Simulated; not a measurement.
# BPd2: properties at the relaxed cell

Aim: for BPd2, repeat the electronic structure at other levels of theory.

Method: DFT PBE, scalar-relativistic, plane waves, PAW.

1 further run of the same task is left out (set aside as unsound or not needed).

### Step 1. The structure to begin with

Symmetry: Pnnm, No. 58, orthorhombic system. The conventional cell has a = 4.767 Å, b = 5.148 Å, c = 3.156 Å, α = 90.00°, β = 90.00°, γ = 90.00°. B (site symmetry 2/m) has 6 Pd at 2.12 to 2.15 Å as nearest neighbours. Pd (site symmetry m) is surrounded by 3 B at 2.12 to 2.15 Å.

Coordinates:

```
CELL_PARAMETERS angstrom
4.76739 0.00000 0.00000
0.00000 5.14790 0.00000
0.00000 0.00000 3.15603
ATOMIC_POSITIONS crystal
B 0.00000 0.00000 0.00000
B 0.50000 0.50000 0.50000
Pd 0.25593 0.34298 0.00000
Pd 0.74407 0.65702 0.00000
Pd 0.75593 0.15702 0.50000
Pd 0.24407 0.84298 0.50000
```

This cell was relaxed beforehand with the same method: volume 12.91 Å³/atom, gap on the mesh none (metal).

### Step 2. The same geometry with PBE with spin-orbit coupling

File input.yaml:

```yaml
crystal:
  lattice:
    - [4.7673922249, 0.0, 0.0]
    - [0.0, 5.1478977747, 0.0]
    - [0.0, 0.0, 3.1560255912]
  atoms:
    - { symbol: B, position: [0.0, 0.0, 0.0] }
    - { symbol: B, position: [0.5, 0.5, 0.5] }
    - { symbol: Pd, position: [0.2559324856, 0.3429776529, 0.0] }
    - { symbol: Pd, position: [0.7440675144, 0.6570223471, 0.0] }
    - { symbol: Pd, position: [0.7559324856, 0.1570223471, 0.5] }
    - { symbol: Pd, position: [0.2440675144, 0.8429776529, 0.5] }
basis:
  ecutwfc: 420
kpoints:
  mp_grid: { grid: [8, 8, 12] }
  band_path:
    path:
      - [[0.0, 0.0, 0.0], [0.5, 0.0, 0.0], [0.5, 0.5, 0.0], [0.0, 0.5, 0.0], [0.0, 0.0, 0.0], [0.0, 0.0, 0.5], [0.5, 0.0, 0.5], [0.5, 0.5, 0.5], [0.0, 0.5, 0.5], [0.0, 0.0, 0.5]]
      - [[0.5, 0.0, 0.0], [0.5, 0.0, 0.5]]
      - [[0.0, 0.5, 0.0], [0.0, 0.5, 0.5]]
      - [[0.5, 0.5, 0.0], [0.5, 0.5, 0.5]]
    npoints: 10
hamiltonian:
  xc: pbe
scf:
  occupations: { method: gaussian, width: 0.1 }
output:
  forces: true
  stress: true
  eigenvalues: true
  populations: true
  dos: { projected: true, de: 0.02 }
  bader: false
  write_density: true
  write_potential: true
  elf: true
  volumetric_format: npy
magnetization:
  noncollinear: true
  spin_orbit: true
```

Started as:

```console
$ dft run input.yaml --threads 4 --pin off --max-ram 10240MiB --backend cpu --events-out ev --progress --plain --runs-dir out
```

What does the calculation give? Wanted: gap; states at the Fermi level.

The runs gave:

| quantity | value |
| --- | --- |
| gap (PBE with spin-orbit coupling) | none (metal) |
| states at the Fermi level (PBE with spin-orbit coupling) | 1.81 per eV per cell |

All levels find a metal. PBE with spin-orbit coupling cost 2.2 times the CPU time of PBE on a shared host.

Wall-clock times with 6 atoms in the input, where recorded: PBE cell relaxation, 94 s; PBE single point with spin-orbit coupling, 4 min. They ran on 4 threads of Intel Xeon at 2.5 GHz (Skylake/Cascade Lake). The times give a sense of scale, and aren't a controlled comparison. The machines were shared with other jobs. The program was a development build.
